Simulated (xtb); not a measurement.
# CH3AlOS2 (SMILES [SH][Al]1[O]C[S]1) at GFN2-xTB

Wanted: an optimisation with harmonic vibrations of CH3AlOS2. 

The calculation is run with xtb 6.7.1.

3 further runs of the same task are left out: 3 set aside as unsound or not needed.

## 1. The system as given

CH3AlOS2: 8 atoms, total charge 0, spin state singlet. SMILES: `[SH][Al]1[O]C[S]1`. The shape comes from a force field and isn't a relaxed structure. This is one conformer, not always the lowest. The run starts from this shape.

Bond lengths: S1–Al2 2.311 Å, Al2–O3 1.859 Å, O3–C4 1.350 Å, Al2–S5 2.216 Å, C4–S5 1.796 Å, S1–H6 1.367 Å, C4–H7 1.090 Å, C4–H8 1.143 Å. Some angles: S1–Al2–O3 132.8°, S1–Al2–S5 133.5°, O3–Al2–S5 78.1°, Al2–O3–C4 97.8°, O3–C4–S5 109.5°, Al2–S5–C4 74.1°, Al2–S1–H6 90.7°, O3–C4–H7 113.4°, O3–C4–H8 107.1°, S5–C4–H7 111.5°.

## 2. An optimisation with harmonic vibrations at GFN2-xTB

Contents of start.xyz:

```xyz
8

S      0.82130000    -2.22090000     1.91140000
Al     0.63450000    -0.38080000     0.52520000
O      0.05660000    -0.17620000    -1.22940000
C     -0.71820000     0.91380000    -1.04140000
S     -0.52040000     1.50720000     0.64200000
H      2.15800000    -1.98540000     2.07320000
H     -0.53570000     1.70570000    -1.76790000
H     -1.80400000     0.57950000    -1.16890000
```

On the command line:

```sh
xtb start.xyz --uhf 0 --gfn2 --ohess --json --parallel 1 | tee run.log
```

The log of the run:

```text
* xtb version 6.7.1
   ID    Z sym.   atoms
    1   16 S      1, 5
    2   13 Al     2
    3    8 O      3
    4    6 C      4
    5    1 H      6-8

           -------------------------------------------------
          |                Calculation Setup                |
           -------------------------------------------------

          program call               : xtb start.xyz --uhf 0 --gfn2 --ohess --json --parallel 1
          coordinate file            : start.xyz
          omp threads                :                     1

           -------------------------------------------------
          |                 G F N 2 - x T B                 |
           -------------------------------------------------

      * Hamiltonian:
        H0-scaling (s, p, d)           1.850000    2.230000    2.230000
        zeta-weighting                 0.500000
      * Dispersion:
        s8                             2.700000
        a1                             0.520000
        a2                             5.000000
        s9                             5.000000
      * Repulsion:
        kExp                           1.500000    1.000000
        rExp                           1.000000
      * Coulomb:
        alpha                          2.000000
        third order                    shell-resolved
        anisotropic                    true
        a3                             3.000000
        a5                             4.000000
        cn-shift                       1.200000
        cn-exp                         4.000000
        max-rad                        5.000000

          ...................................................
          :                      SETUP                      :
          :.................................................:
          :  # basis functions                  41          :
          :  # atomic orbitals                  38          :
          :  # shells                           16          :
          :  # electrons                        28          :
          :  max. iterations                   250          :
          :  Hamiltonian                  GFN2-xTB          :
          :  restarted?                      false          :
          :  GBSA solvation                  false          :
          :  PC potential                    false          :
          :  electronic temp.          300.0000000     K    :
          :  accuracy                    1.0000000          :
          :  -> integral cutoff          0.2500000E+02      :
          :  -> integral neglect         0.1000000E-07      :
          :  -> SCF convergence          0.1000000E-05 Eh   :
          :  -> wf. convergence          0.1000000E-03 e    :
          :  Broyden damping             0.4000000          :
          :  net charge                          0          :
          :  unpaired electrons                  0          :
          ...................................................

 iter      E             dE          RMSdq      gap      omega  full diag
   1    -15.3362246 -0.153362E+02  0.121E+01    3.15       0.0  T
   2    -15.4154418 -0.792173E-01  0.756E+00    1.65       1.0  T
   3    -15.4031862  0.122557E-01  0.437E+00    2.50       1.0  T
[... 10 lines of this table left out ...]
  14    -15.4392665 -0.387593E-08  0.101E-04    1.94     350.4  T

   *** convergence criteria satisfied after 14 iterations ***

         #    Occupation            Energy/Eh            Energy/eV
      -------------------------------------------------------------
         1        2.0000           -0.7334715             -19.9588
       ...           ...                  ...                  ...
         8        2.0000           -0.5179807             -14.0950
         9        2.0000           -0.4921934             -13.3933
        10        2.0000           -0.4464221             -12.1478
[... 8 lines of this table left out ...]
        19                         -0.1869364              -5.0868
       ...                                ...                  ...
        38                          0.9096981              24.7541
      -------------------------------------------------------------
                  HL-Gap            0.0712473 Eh            1.9387 eV
             Fermi-level           -0.3599598 Eh           -9.7950 eV

 SCC (total)                   0 d,  0 h,  0 min,  0.008 sec
 SCC setup                      ...        0 min,  0.000 sec (  0.960%)
 Dispersion                     ...        0 min,  0.000 sec (  0.665%)
 classical contributions        ...        0 min,  0.000 sec (  0.080%)
 integral evaluation            ...        0 min,  0.001 sec ( 12.876%)
 iterations                     ...        0 min,  0.005 sec ( 62.048%)
 molecular gradient             ...        0 min,  0.002 sec ( 22.263%)
 printout                       ...        0 min,  0.000 sec (  0.948%)

[... 3 lines left out ...]
         :: total energy             -15.365838891999 Eh    ::
[... 32 lines left out ...]
          :   energy convergence         0.5000000E-05 Eh   :
          :   grad. convergence          0.1000000E-02 Eh/α :
[... 26 lines left out ...]
 * total energy  :   -15.3658389 Eh     change       -0.1260503E-10 Eh
[... 16 lines left out ...]
 * total energy  :   -15.3771412 Eh     change       -0.1130234E-01 Eh
[... 16 lines left out ...]
 * total energy  :   -15.3832258 Eh     change       -0.6084573E-02 Eh
[... 16 lines left out ...]
 * total energy  :   -15.3852134 Eh     change       -0.1987553E-02 Eh
[... 16 lines left out ...]
 * total energy  :   -15.3863558 Eh     change       -0.1142414E-02 Eh
[... 16 lines left out ...]
 * total energy  :   -15.3870035 Eh     change       -0.6477233E-03 Eh
[... 16 lines left out ...]
 * total energy  :   -15.3875501 Eh     change       -0.5466342E-03 Eh
[... 16 lines left out ...]
 * total energy  :   -15.3879757 Eh     change       -0.4255715E-03 Eh
[... 16 lines left out ...]
 * total energy  :   -15.3880842 Eh     change       -0.1084686E-03 Eh
[... 16 lines left out ...]
 * total energy  :   -15.3881899 Eh     change       -0.1056803E-03 Eh
[... 16 lines left out ...]
 * total energy  :   -15.3882230 Eh     change       -0.3311086E-04 Eh
[... 16 lines left out ...]
 * total energy  :   -15.3882696 Eh     change       -0.4662483E-04 Eh
[... 16 lines left out ...]
 * total energy  :   -15.3883095 Eh     change       -0.3988020E-04 Eh
[... 16 lines left out ...]
 * total energy  :   -15.3883892 Eh     change       -0.7975069E-04 Eh
[... 16 lines left out ...]
 * total energy  :   -15.3884630 Eh     change       -0.7380930E-04 Eh
[... 16 lines left out ...]
 * total energy  :   -15.3883913 Eh     change        0.7174564E-04 Eh
[... 16 lines left out ...]
 * total energy  :   -15.3887326 Eh     change       -0.3412711E-03 Eh
[... 16 lines left out ...]
 * total energy  :   -15.3889106 Eh     change       -0.1780723E-03 Eh
[... 16 lines left out ...]
 * total energy  :   -15.3868817 Eh     change        0.2028941E-02 Eh
[... 16 lines left out ...]
 * total energy  :   -15.3891448 Eh     change       -0.2263120E-02 Eh
[... 27 lines left out ...]
 * total energy  :   -15.3891919 Eh     change       -0.4710481E-04 Eh
[... 16 lines left out ...]
 * total energy  :   -15.3893027 Eh     change       -0.1107885E-03 Eh
[... 16 lines left out ...]
 * total energy  :   -15.3894209 Eh     change       -0.1181742E-03 Eh
[... 16 lines left out ...]
 * total energy  :   -15.3894928 Eh     change       -0.7191544E-04 Eh
[... 16 lines left out ...]
 * total energy  :   -15.3896277 Eh     change       -0.1348971E-03 Eh
[... 16 lines left out ...]
 * total energy  :   -15.3897110 Eh     change       -0.8327008E-04 Eh
[... 16 lines left out ...]
 * total energy  :   -15.3897330 Eh     change       -0.2203720E-04 Eh
[... 16 lines left out ...]
 * total energy  :   -15.3896945 Eh     change        0.3846563E-04 Eh
[... 16 lines left out ...]
 * total energy  :   -15.3898116 Eh     change       -0.1171129E-03 Eh
[... 16 lines left out ...]
 * total energy  :   -15.3898298 Eh     change       -0.1814095E-04 Eh
[... 16 lines left out ...]
 * total energy  :   -15.3898359 Eh     change       -0.6089192E-05 Eh
[... 18 lines left out ...]
 * total energy  :   -15.3898470 Eh     change       -0.1110045E-04 Eh
[... 18 lines left out ...]
 * total energy  :   -15.3898542 Eh     change       -0.7185117E-05 Eh
[... 17 lines left out ...]
 * total energy  :   -15.3898585 Eh     change       -0.4370116E-05 Eh
[... 4 lines left out ...]
   *** GEOMETRY OPTIMIZATION CONVERGED AFTER 34 ITERATIONS ***
[... 2 lines left out ...]
 total energy gain   :        -0.0240196 Eh      -15.0725 kcal/mol
[... 15 lines left out ...]
 final structure:
[... 39 lines left out ...]
          |                Final Singlepoint                |
[... 18 lines left out ...]
          :  -> SCF convergence          0.1000000E-05 Eh   :
          :  -> wf. convergence          0.1000000E-03 e    :
[... 10 lines left out ...]
   *** convergence criteria satisfied after 3 iterations ***
[... 28 lines left out ...]
         :: total energy             -15.389858527495 Eh    ::
[... 23 lines left out ...]
writing file <hessian>, containing the non-mass-weighted Hessian matrix in atomic units (Eₕ/Bohr²).
[... 56 lines left out ...]
molecular dipole:
[... 15 lines left out ...]
      molecular mass/u    :      122.1450764
   center of mass at/Å    :        0.2887741      -0.3368251       0.3755280
  moments of inertia/u·Å² :        0.8346616E+02   0.3497990E+03   0.4300393E+03
rotational constants/cm⁻¹ :        0.2019697E+00   0.4819234E-01   0.3920021E-01

 * 7 selected distances

     #   Z          #   Z                                           value/Å
     1  16          2  13                                         2.1677919
     2  13          3   8                                         1.6988031
     3   8          4   6                                         1.4091492
     2  13          5  16                                         2.2195814 (max)
     1  16          6   1                                         1.3310825
     4   6          7   1                                         1.0908201 (min)
     4   6          8   1                                         1.0909901

 * 5 distinct bonds (by element types)

   Z      Z             #   av. dist./Å        max./Å        min./Å
   1 H    6 C           2     1.0909051     1.0909901     1.0908201
   6 C    8 O           1     1.4091492     1.4091492     1.4091492
   8 O   13 Al          1     1.6988031     1.6988031     1.6988031
   1 H   16 S           1     1.3310825     1.3310825     1.3310825
  13 Al  16 S           2     2.1936866     2.2195814     2.1677919

           -------------------------------------------------
          |               Frequency Printout                |
           -------------------------------------------------
 projected vibrational frequencies (cm⁻¹)
eigval :       -0.00    -0.00     0.00     0.00     0.00     0.00
eigval :       97.19   113.87   124.90   244.72   299.05   471.85
eigval :      514.85   566.60   707.95   801.79   908.37   991.35
eigval :     1143.83  1230.75  1463.62  2384.12  2951.55  2964.44
 reduced masses (amu)
    1:      9.92    2:     17.53    3:     12.86    4:     15.01    5:     11.81    6:      9.33
    7:     10.67    8:      2.69    9:      1.28   10:      5.03   11:     13.54   12:     15.60
   13:      2.13   14:      1.99   15:      6.89   16:     12.73   17:      1.29   18:      9.69
   19:      1.10   20:      1.17   21:      1.08   22:      1.04   23:      1.11   24:      1.05
 IR intensities (km·mol⁻¹)
    1:      0.00    2:      0.00    3:      0.00    4:      0.00    5:      0.00    6:      0.00
    7:      8.04    8:      3.14    9:     44.14   10:     39.17   11:      9.02   12:      3.63
   13:     19.33   14:     67.14   15:     46.57   16:    136.90   17:      3.75   18:     60.48
   19:      2.98   20:     19.15   21:      2.39   22:     90.11   23:      9.96   24:     23.20
 Raman intensities (Ä⁴*amu⁻¹)
    1:      0.00    2:      0.00    3:      0.00    4:      0.00    5:      0.00    6:      0.00
    7:      0.00    8:      0.00    9:      0.00   10:      0.00   11:      0.00   12:      0.00
   13:      0.00   14:      0.00   15:      0.00   16:      0.00   17:      0.00   18:      0.00
   19:      0.00   20:      0.00   21:      0.00   22:      0.00   23:      0.00   24:      0.00
 output can be read by thermo (or use thermo option).
 writing <g98.out> molden fake output.
 recommended (thermochemical) frequency scaling factor: 1.0
           -------------------------------------------------
          |             Thermodynamic Functions             |
           -------------------------------------------------

cs  symmetry found (for desy threshold:  0.10E+00) used in thermo

          ...................................................
          :                      SETUP                      :
          :.................................................:
          :  # frequencies                          18      :
          :  # imaginary freq.                       0      :
          :  linear?                             false      :
          :  only rotor calc.                    false      :
          :  symmetry                               cs      :
          :  rotational number                       1      :
          :  scaling factor                  1.0000000      :
          :  rotor cutoff                   50.0000000 cm⁻¹ :
          :  imag. cutoff                  -20.0000000 cm⁻¹ :
          :.................................................:

    mode    ω/cm⁻¹     T·S(HO)/kcal·mol⁻¹    T·S(FR)/kcal·mol⁻¹   T·S(vib)
   ------------------------------------------------------------------------
       1     97.19    -1.04648 ( 93.45%)    -0.85948 (  6.55%)    -1.03424
       2    113.87    -0.95465 ( 96.42%)    -0.81259 (  3.58%)    -0.94956
       3    124.90    -0.90136 ( 97.50%)    -0.78522 (  2.50%)    -0.89845
       4    244.72    -0.52721 ( 99.83%)    -0.58602 (  0.17%)    -0.52731
       5    299.05    -0.42403 ( 99.92%)    -0.52664 (  0.08%)    -0.42411
   ------------------------------------------------------------------------

   temp. (K)  partition function   enthalpy   heat capacity  entropy
                                   cal/mol     cal/K/mol   cal/K/mol   J/K/mol
 298.15  VIB   37.2                 2516.067     15.631     15.561
         ROT  0.271E+06              888.727      2.981     27.838
         INT  0.101E+08             3404.795     18.612     43.399
         TR   0.413E+26             1481.212      4.968     40.314
         TOT                        4886.0072    23.5800    83.7132   350.2559

       T/K    H(0)-H(T)+PV         H(T)/Eh          T*S/Eh         G(T)/Eh
   ------------------------------------------------------------------------
    298.15    0.778635E-02    0.487496E-01    0.397748E-01    0.897479E-02
   ------------------------------------------------------------------------

         :::::::::::::::::::::::::::::::::::::::::::::::::::::
         ::                  THERMODYNAMIC                  ::
         :::::::::::::::::::::::::::::::::::::::::::::::::::::
         :: total free energy         -15.380883738261 Eh   ::
         ::.................................................::
         :: total energy              -15.389858527495 Eh   ::
         :: zero point energy           0.040963268556 Eh   ::
         :: G(RRHO) w/o ZPVE           -0.031988479322 Eh   ::
         :: G(RRHO) contrib.            0.008974789234 Eh   ::
         :::::::::::::::::::::::::::::::::::::::::::::::::::::

optimized geometry written to: xtbopt.xyz

           -------------------------------------------------
          | TOTAL ENERGY              -15.389858527495 Eh   |
          | TOTAL ENTHALPY            -15.341108910812 Eh   |
          | TOTAL FREE ENERGY         -15.380883738261 Eh   |
          | GRADIENT NORM               0.000556916772 Eh/α |
          | HOMO-LUMO GAP               2.765542216445 eV   |
           -------------------------------------------------

------------------------------------------------------------------------
------------------------------------------------------------------------
 total:
 * wall-time:     0 d,  0 h,  0 min,  0.482 sec
 *  cpu-time:     0 d,  0 h,  0 min,  0.482 sec
 * ratio c/w:     1.000 speedup
 SCF:
 * wall-time:     0 d,  0 h,  0 min,  0.008 sec
 *  cpu-time:     0 d,  0 h,  0 min,  0.008 sec
 * ratio c/w:     1.000 speedup
 ANC optimizer:
 * wall-time:     0 d,  0 h,  0 min,  0.207 sec
 *  cpu-time:     0 d,  0 h,  0 min,  0.207 sec
 * ratio c/w:     1.000 speedup
 analytical hessian:
 * wall-time:     0 d,  0 h,  0 min,  0.258 sec
 *  cpu-time:     0 d,  0 h,  0 min,  0.258 sec
 * ratio c/w:     1.000 speedup
```

Standard error:

```text
normal termination of xtb
```

It took 0.5 s on 1 thread of Arm Neoverse V1, shared host.

## 3. Results

Level: GFN2-xTB.

```
                      quantity          value
       total energy at the end   -15.38986 Eh
                 dipole moment         0.08 D
                   HOMO energy      -10.74 eV
                   LUMO energy       -7.98 eV
                 HOMO–LUMO gap        2.77 eV
             dispersion energy  -14.46 kJ/mol
mean polarisability (D4 model)     79.6 bohr³
    lowest harmonic wavenumber        97 cm⁻¹
   highest harmonic wavenumber      2964 cm⁻¹
             zero-point energy   107.5 kJ/mol
```

**Reading.** At the final geometry: Bond lengths: S1–Al2 2.168 Å, Al2–O3 1.699 Å, O3–C4 1.409 Å, Al2–S5 2.220 Å, C4–S5 1.840 Å, S1–H6 1.331 Å, C4–H7 1.091 Å, C4–H8 1.091 Å. Some angles: S1–Al2–O3 138.3°, S1–Al2–S5 138.4°, O3–Al2–S5 83.3°, Al2–O3–C4 98.7°, O3–C4–S5 107.5°, Al2–S5–C4 70.6°, Al2–S1–H6 91.3°, O3–C4–H7 110.4°, O3–C4–H8 110.4°, S5–C4–H7 109.2°. All 18 modes are real, so the shape is a minimum at this level. Mulliken charges run from -0.37 on O3 to +0.49 on Al2.
